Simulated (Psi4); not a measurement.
# C2H3BFN (SMILES FB1C=NC1): HF/STO-3G

Aim: the vertical singlet–triplet gap of C2H3BFN at HF/STO-3G, from 2 runs. Input form: a Python script.

Program for the calculation: Psi4 1.11.

2 further runs of the same task are left out: 1 that didn't finish, 1 set aside as unsound or not needed. Runs told in other sessions of the task aren't counted.

## (1) Starting point

The species is C2H3BFN (8 atoms), meant as a singlet with charge 0. As SMILES, `FB1C=NC1`. The coordinates come from a PBE0-D4/def2-TZVP relaxation.

Bond lengths: F1–B2 1.312 Å, B2–C3 1.553 Å, C3–N4 1.291 Å, B2–C5 1.580 Å, N4–C5 1.510 Å, C3–H6 1.087 Å, C5–H7 1.093 Å, C5–H8 1.090 Å. Some angles: F1–B2–C3 135.6°, F1–B2–C5 135.3°, C3–B2–C5 86.1°, B2–C3–N4 90.7°, C3–N4–C5 99.2°, B2–C5–N4 82.2°, B2–C3–H6 145.8°, N4–C3–H6 122.6°, B2–C5–H7 120.5°, B2–C5–H8 118.9°.

## (2) A single-point energy at HF/STO-3G

Input file calc.py:

```python
import psi4

psi4.set_memory(2200000000)
psi4.set_num_threads(1)
psi4.set_output_file('c2h3bfn.out', False)

geom = psi4.geometry("""
F
B 1 1.311859
C 2 1.553241 1 135.61418
N 3 1.290611 2 90.66778 1 151.06682
C 4 1.510305 3 99.22961 2 11.08004
H 3 1.08709 4 122.5784 5 -177.30916
H 5 1.092518 4 113.04483 3 -130.87369
H 5 1.090386 7 109.00334 4 122.73864
symmetry c1
""")

psi4.set_options({
    'basis': 'STO-3G',
    'puream': True,
    'e_convergence': 1e-09,
    'd_convergence': 1e-08,
    'scf_type': 'pk',
})

E, wfn = psi4.energy("scf", return_wfn=True)
psi4.oeprop(wfn, "MULLIKEN_CHARGES", "MAYER_INDICES", "QUADRUPOLE", title="SCF")
print(f'total energy {E:.8f} hartree = {E * 27.211386:.5f} eV')
```

Command:

```bash
$ python calc.py
```

c2h3bfn.out:

```text
Psi4 1.11 release

   => Loading Basis Set <=

    Name: STO-3G
    Role: ORBITAL
    Keyword: BASIS

         ---------------------------------------------------------
                                   SCF
                              RHF Reference
                        1 Threads,   2098 MiB Core
         ---------------------------------------------------------

  ==> Geometry <==

    Molecular point group: c1
    Full point group: C1

    Geometry (in Angstrom), charge = 0, multiplicity = 1:

       Center              X                  Y                   Z               Mass
    ------------   -----------------  -----------------  -----------------  -----------------
         F           -0.222328741294     0.058191374531    -1.771042255392    18.998403162730
         B           -0.222328741294     0.058191374531    -0.459183255392    11.009305360000
         C           -0.222328741294    -1.028279729841     0.650833926207    12.000000000000
         N            0.402012623138    -0.231647292782     1.451615653149    14.003074004430
         C            0.276712380663     1.050845208634     0.663875831841    12.000000000000
         H           -0.393637744616    -2.076259342487     0.883549686222     1.007825032230
         H            1.226256929117     1.579954264643     0.554311523447     1.007825032230
         H           -0.446083955084     1.713578506800     1.140626984465     1.007825032230

  Running in c1 symmetry.

  Rotational constants: A =      0.41573  B =      0.15326  C =      0.11599 [cm^-1]
  Rotational constants: A =  12463.16204  B =   4594.75126  C =   3477.18048 [MHz]
  Nuclear repulsion =  145.302492501054076

  Charge       = 0
  Multiplicity = 1
  Electrons    = 36
  Nalpha       = 18
  Nbeta        = 18

  ==> Algorithm <==

  SCF Algorithm Type is PK.
  DIIS enabled.
  MOM disabled.
  Fractional occupation disabled.
  Guess Type is SAD.
  Energy threshold   = 1.00e-09
  Density threshold  = 1.00e-08
  Integral threshold = 1.00e-12

  ==> Primary Basis <==

  Basis Set: STO-3G
    Blend: STO-3G
    Number of shells: 18
    Number of basis functions: 28
    Number of Cartesian functions: 28
    Spherical Harmonics?: true
    Max angular momentum: 1

  ==> Integral Setup <==

  Using in-core PK algorithm.
   Calculation information:
      Number of atoms:                   8
      Number of AO shells:              18
      Number of primitives:             54
      Number of atomic orbitals:        28
      Number of basis functions:        28

      Integral cutoff                 1.00e-12
      Number of threads:                 1

  Performing in-core PK
  Using 165242 doubles for integral storage.
  We computed 13843 shell quartets total.
  Whereas there are 14706 unique shell quartets.

  ==> DiskJK: Disk-Based J/K Matrices <==

    J tasked:                  Yes
    K tasked:                  Yes
    wK tasked:                  No
    Memory [MiB]:             1573
    Schwarz Cutoff:          1E-12

  Minimum eigenvalue in the overlap matrix is 1.7709974487E-01.
  Reciprocal condition number of the overlap matrix is 6.9021470036E-02.
    Using symmetric orthogonalization.

  ==> Pre-Iterations <==

  SCF Guess: Superposition of Atomic Densities via on-the-fly atomic UHF (no occupation information).

   -------------------------
    Irrep   Nso     Nmo
   -------------------------
     A         28      28
   -------------------------
    Total      28      28
   -------------------------

  ==> Iterations <==

                        Total Energy        Delta E     RMS |[F,P]|

   @RHF iter SAD:  -249.64556824019769   -2.49646e+02   0.00000e+00
   @RHF iter   1:  -252.61879230319437   -2.97322e+00   1.16880e-02 DIIS/ADIIS
   @RHF iter   2:  -252.68328284360138   -6.44905e-02   6.05213e-03 DIIS/ADIIS
   @RHF iter   3:  -252.69883532338579   -1.55525e-02   9.63521e-04 DIIS/ADIIS
   @RHF iter   4:  -252.69967102352146   -8.35700e-04   4.73114e-04 DIIS/ADIIS
   @RHF iter   5:  -252.69983849668716   -1.67473e-04   1.52055e-04 DIIS/ADIIS
   @RHF iter   6:  -252.69987316093184   -3.46642e-05   3.78357e-05 DIIS
   @RHF iter   7:  -252.69987510202557   -1.94109e-06   8.72395e-06 DIIS
   @RHF iter   8:  -252.69987521148849   -1.09463e-07   2.35028e-06 DIIS
   @RHF iter   9:  -252.69987521943244   -7.94395e-09   6.05950e-07 DIIS
   @RHF iter  10:  -252.69987522012556   -6.93120e-10   2.28936e-07 DIIS
   @RHF iter  11:  -252.69987522024400   -1.18433e-10   1.13537e-07 DIIS
   @RHF iter  12:  -252.69987522028646   -4.24620e-11   4.17857e-08 DIIS
   @RHF iter  13:  -252.69987522029197   -5.51381e-12   1.16794e-08 DIIS
   @RHF iter  14:  -252.69987522029226   -2.84217e-13   3.42066e-09 DIIS
  Energy and wave function converged.

  ==> Post-Iterations <==

    Orbital Energies [Eh]
    ---------------------

    Doubly Occupied:

       1A    -25.992441     2A    -15.351006     3A    -11.041896
       4A    -11.030478     5A     -7.473249     6A     -1.535017
       7A     -1.205807     8A     -0.879715     9A     -0.734184
      10A     -0.658747    11A     -0.608073    12A     -0.579341
      13A     -0.576099    14A     -0.522267    15A     -0.495736
      16A     -0.390160    17A     -0.362582    18A     -0.318475

    Virtual:

      19A      0.228262    20A      0.352777    21A      0.532429
      22A      0.622381    23A      0.630727    24A      0.685217
      25A      0.739358    26A      0.765634    27A      0.855820
      28A      1.126879

    Final Occupation by Irrep:
              A
    DOCC [    18 ]
    NA   [    18 ]
    NB   [    18 ]

  @RHF Final Energy:  -252.69987522029226

   => Energetics <=

    Nuclear Repulsion Energy =            145.3024925010540755
    One-Electron Energy =                -636.4941848672007154
    Two-Electron Energy =                 238.4918171458543839
    Total Energy =                       -252.6998752202922560

Computation Completed

Properties will be evaluated at   0.000000,   0.000000,   0.000000 [a0]

Properties computed using the SCF density matrix

 Multipole Moments:

 ------------------------------------------------------------------------------------
     Multipole            Electronic (a.u.)      Nuclear  (a.u.)        Total (a.u.)
 ------------------------------------------------------------------------------------

 L = 1.  Multiply by 2.5417464519 to convert [e a0] to [Debye]
 Dipole X            :         -1.0710247            0.7829571           -0.2880676
 Dipole Y            :         -0.9160733            1.0314399            0.1153666
 Dipole Z            :         -4.9450292            4.5216606           -0.4233687
 Magnitude           :                                                    0.5249128

 ------------------------------------------------------------------------------------

	total time  =          1 seconds =       0.02 minutes

Properties will be evaluated at   0.000000,   0.000000,   0.000000 [a0]

Properties computed using the SCF density matrix

 Multipole Moments:

 ------------------------------------------------------------------------------------
     Multipole            Electronic (a.u.)      Nuclear  (a.u.)        Total (a.u.)
 ------------------------------------------------------------------------------------

 L = 1.  Multiply by 2.5417464519 to convert [e a0] to [Debye]
 Dipole X            :         -1.0710247            0.7829571           -0.2880676
 Dipole Y            :         -0.9160733            1.0314399            0.1153666
 Dipole Z            :         -4.9450292            4.5216606           -0.4233687
 Magnitude           :                                                    0.5249128

 L = 2.  Multiply by 1.3450342976 to convert [e a0^2] to [Debye ang]
 Quadrupole XX       :        -34.2635067           15.8446950          -18.4188117
 Quadrupole XY       :        -15.2025613           15.2616940            0.0591327
 Quadrupole XZ       :        -30.6525218           29.2696656           -1.3828562
 Quadrupole YY       :       -100.7063304           82.6212249          -18.0851055
 Quadrupole YZ       :          8.4628631           -8.0304890            0.4323741
 Quadrupole ZZ       :       -207.5815805          184.2981032          -23.2834773
 Traceless XX        :         79.9202991          -78.4099793            1.5103198
 Traceless YY        :         13.4774755          -11.6334495            1.8440260
 Traceless ZZ        :        -93.3977746           90.0434288           -3.3543458

 ------------------------------------------------------------------------------------
  Mulliken Charges: (a.u.)
   Center  Symbol    Alpha    Beta     Spin     Total
       1     F     4.58926  4.58926  0.00000 -0.17852
       2     B     2.27835  2.27835  0.00000  0.44329
       3     C     3.05239  3.05239  0.00000 -0.10477
       4     N     3.59559  3.59559  0.00000 -0.19117
       5     C     3.08309  3.08309  0.00000 -0.16617
       6     H     0.46630  0.46630  0.00000  0.06740
       7     H     0.46906  0.46906  0.00000  0.06187
       8     H     0.46597  0.46597  0.00000  0.06806

   Total alpha = 18.00000, Total beta = 18.00000, Total charge =  0.00000

  Mayer Bond Indices:

  Irrep: 1 Size: 8 x 8

                 1                   2                   3                   4                   5

    1     0.00000000000000     1.20746388733177     0.03455251236082     0.02830141611718     0.03254247814651
    2     1.20746388733177     0.00000000000000     0.99273227614666     0.10837335374238     0.94779908099458
    3     0.03455251236082     0.99273227614666     0.00000000000000     1.85706672391498     0.01936618299237
    4     0.02830141611718     0.10837335374238     1.85706672391498     0.00000000000000     0.95994028830648
    5     0.03254247814651     0.94779908099458     0.01936618299237     0.95994028830648     0.00000000000000
    6     0.00062700745125     0.00796542481458     0.96193699072772     0.00729885470962     0.01572684342775
    7     0.00084690875715     0.00405199430165     0.01435583839674     0.00475347346020     0.96921182659734
    8     0.00131304731819     0.00430831582287     0.01886772185037     0.00260836233714     0.96660276523312

                 6                   7                   8

    1     0.00062700745125     0.00084690875715     0.00131304731819
    2     0.00796542481458     0.00405199430165     0.00430831582287
    3     0.96193699072772     0.01435583839674     0.01886772185037
    4     0.00729885470962     0.00475347346020     0.00260836233714
    5     0.01572684342775     0.96921182659734     0.96660276523312
    6     0.00000000000000     0.00159282500743     0.00030863988187
    7     0.00159282500743     0.00000000000000     0.00135862200159
    8     0.00030863988187     0.00135862200159     0.00000000000000

  Atomic Valences:

 #  #
 Irrep: 1
      1:    1.305647257482870
      2:    3.272694333154483
      3:    3.898878246389669
      4:    2.968342472587984
      5:    3.911189465698149
      6:    0.995456586020222
      7:    0.996171488522091
      8:    0.995367474445156
```

Standard output:

```text
total energy -252.69987522 hartree = -6876.31385 eV
```

Wall time 2.4 s (1 thread of Intel Xeon Platinum 8259CL at 2.50GHz (Skylake/Cascade Lake), shared host); peak memory 0.18 GiB.

[end of part 1 of 2]
